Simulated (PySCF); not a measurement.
# RbCl (SMILES [Cl][Rb]): levels of theory compared

Aim: a comparison of 6 runs (UMP2/STO-3G, CCSDT/STO-3G, CCSDTQ/STO-3G, NEVPT2(2,2)/STO-3G, QCISD(T)/STO-3G, CCSD(T)/STO-3G) of RbCl. Input form: a Python script.

The results are computed with PySCF 2.14.0.

10 further runs of the same task are left out: 1 that didn't finish, 9 set aside as unsound or not needed.

**1. Starting point**

RbCl: 2 atoms, total charge 0, spin state singlet. As SMILES, `[Cl][Rb]`. The Cl1–Rb2 distance was set to 5.973 Å, away from the relaxed value.

**2. The energy at UMP2/STO-3G (run 1)**

calc.py

```python
from pyscf import gto, mp

mol = gto.Mole()
mol.atom = '''
Cl     0.000000     0.000000    -6.156312
Rb     0.000000     0.000000     5.130266
'''
mol.max_memory = 1860
mol.basis = 'sto-3g'
mol.unit = 'bohr'
mol.verbose = 3
mol.build()

mf = mol.UHF()
mf.conv_tol = 1e-10
mf.kernel()
if not mf.converged:
    mf = mf.newton().run(mf.mo_coeff, mf.mo_occ)
for _ in range(3):
    mo, _, stable, _ = mf.stability(return_status=True)
    if stable:
        break
    mf.kernel(mf.make_rdm1(mo, mf.mo_occ))

pt = mp.MP2(mf, frozen=19).run()
energy = pt.e_tot
print('Final energy', energy)
```

The run is started by

```
$ OMP_NUM_THREADS=1 python calc.py
```

Standard output:

```text
converged SCF energy = -3362.21652615543  <S^2> = -1.4210855e-14  2S+1 = 1
<class 'pyscf.scf.uhf.UHF'> wavefunction is stable in the internal stability analysis
E(UMP2) = -3362.232469893  E_corr = -0.0159437375738318
E(SCS-UMP2) = -3362.23254098198  E_corr = -0.0160148265583466
Final energy -3362.2324698929992
```

Wall time 0.64 s (1 thread of Arm Neoverse V2, shared host); peak memory 0.12 GiB.

**3. A single-point energy at CCSDT/STO-3G (run 2)**

calc.py

```python
from pyscf import gto, cc

mol = gto.M(
    atom='''
Cl     0.000000     0.000000    -3.257780
Rb     0.000000     0.000000     2.714820
''',
    verbose=4,
    max_memory=1860,
    basis='sto-3g',
)

mf = mol.RHF()
mf.conv_tol = 1e-10
mf.kernel()
if not mf.converged:
    mf = mf.newton().run(mf.mo_coeff, mf.mo_occ)

mycc = cc.CCSDT(mf, frozen=19)
mycc.kernel()
etot = mycc.e_tot
print(f'total energy: {etot:.8f} hartree')
```

The run is started by

```
$ OMP_NUM_THREADS=1 python calc.py
```

Standard output:

```text
PySCF version 2.14.0

[INPUT] num. atoms = 2
[INPUT] num. electrons = 54
[INPUT] charge = 0
[INPUT] spin (= nelec alpha-beta = 2S) = 0
[INPUT] symmetry False subgroup None
[INPUT] Mole.unit = angstrom
[INPUT] Symbol           X                Y                Z      unit          X                Y                Z       unit  Magmom
[INPUT]  1 Cl     0.000000000000   0.000000000000  -3.257780000000 AA    0.000000000000   0.000000000000  -6.156311974086 Bohr   0.0
[INPUT]  2 Rb     0.000000000000   0.000000000000   2.714820000000 AA    0.000000000000   0.000000000000   5.130266277492 Bohr   0.0

nuclear repulsion = 55.7299108710913
number of shells = 15
number of NR pGTOs = 93
number of NR cGTOs = 31
basis = sto-3g
ecp = {}

[... 33 lines left out ...]
converged SCF energy = -3362.21652615344
[... 16 lines left out ...]
WARN: A large `blksize` is being used, which may cause large memory consumption
[... 13 lines left out ...]
Init t2, MP2 energy = -3362.232469890924  E_corr(MP2) -0.015943737484
[... 11 lines left out ...]
RCCSDT converged
[... 3 lines left out ...]
total energy: -3362.23547999 hartree
```

It took 0.78 s on 1 thread of Arm Neoverse V2, shared host; peak memory 0.12 GiB.

Runs 3 to 5 aren't shown in full; the table further down has their settings and results.

**4. The energy at CCSD(T)/STO-3G (run 6)**

job.py

```python
from pyscf import gto, cc

mol = gto.Mole()
mol.atom = [
    ('Cl', (0.000000, 0.000000, -3.257780)),
    ('Rb', (0.000000, 0.000000, 2.714820)),
]
mol.spin = 0
mol.charge = 0
mol.basis = 'sto-3g'
mol.verbose = 3
mol.max_memory = 1860
mol.build()

myscf = mol.RHF()
myscf.conv_tol = 1e-10
myscf.kernel()
if not myscf.converged:
    myscf = myscf.newton().run(myscf.mo_coeff, myscf.mo_occ)

mycc = cc.CCSD(myscf, frozen=19)
mycc.kernel()
e_t = mycc.ccsd_t()
e_tot = mycc.e_tot + e_t
print('E(%s) = %.9f' % ('CCSD(T)', e_tot))
```

The run is started by

```
$ OMP_NUM_THREADS=1 python job.py
```

Standard output:

```text
converged SCF energy = -3362.21652615344
E(CCSD) = -3362.235241610931  E_corr = -0.01871545749109722
CCSD(T) correction = -0.000203300321077307
E(CCSD(T)) = -3362.235444911
```

Wall time 0.62 s (1 thread of Arm Neoverse V2, shared host); peak memory 0.12 GiB.

**5. Overview of the runs**

```
run               level  follow instability  frozen core orbitals   energy (Eh)  dipole moment (D) of the reference  HOMO energy (eV)  LUMO energy (eV)  wall time
  1         UMP2/STO-3G                 yes                    19  -3362.232470                               28.65             -0.72              3.75     0.64 s
  2        CCSDT/STO-3G                   –                    19  -3362.235480                               28.65             -0.72              3.75     0.78 s
  3       CCSDTQ/STO-3G                   –                    19  -3362.235458                               28.65             -0.72              3.75        6 s
  4  NEVPT2(2,2)/STO-3G                   –                     –  -3362.234189                               28.65             -0.72              3.75     0.92 s
  5     QCISD(T)/STO-3G                   –                    19  -3362.235467                               28.65             -0.72              3.75     0.54 s
  6      CCSD(T)/STO-3G                   –                    19  -3362.235445                               28.65             -0.72              3.75     0.62 s
```

**6. What came out**

```
                                           quantity           value
                                run 6: total energy  -3362.23544 Eh
        run 6: dipole moment (Hartree–Fock density)         28.65 D
         run 6: HOMO energy (Hartree–Fock orbitals)        -0.72 eV
         run 6: LUMO energy (Hartree–Fock orbitals)         3.75 eV
       run 6: HOMO–LUMO gap (Hartree–Fock orbitals)         4.47 eV
run 6: correlation energy (19 core orbitals frozen)       -18.9 mEh
                              run 6: (T) correction       -0.20 mEh
                               run 6: T1 diagnostic           0.002
```

**Reading.** In runs 1, 2, 3, 4, 5, 6 the basis is minimal, so the values are rough. In runs 1, 2, 3, 4, 5, 6 relativity is left out where basis or elements ask for it. All runs together took 9.5 s, the longest 6 s.
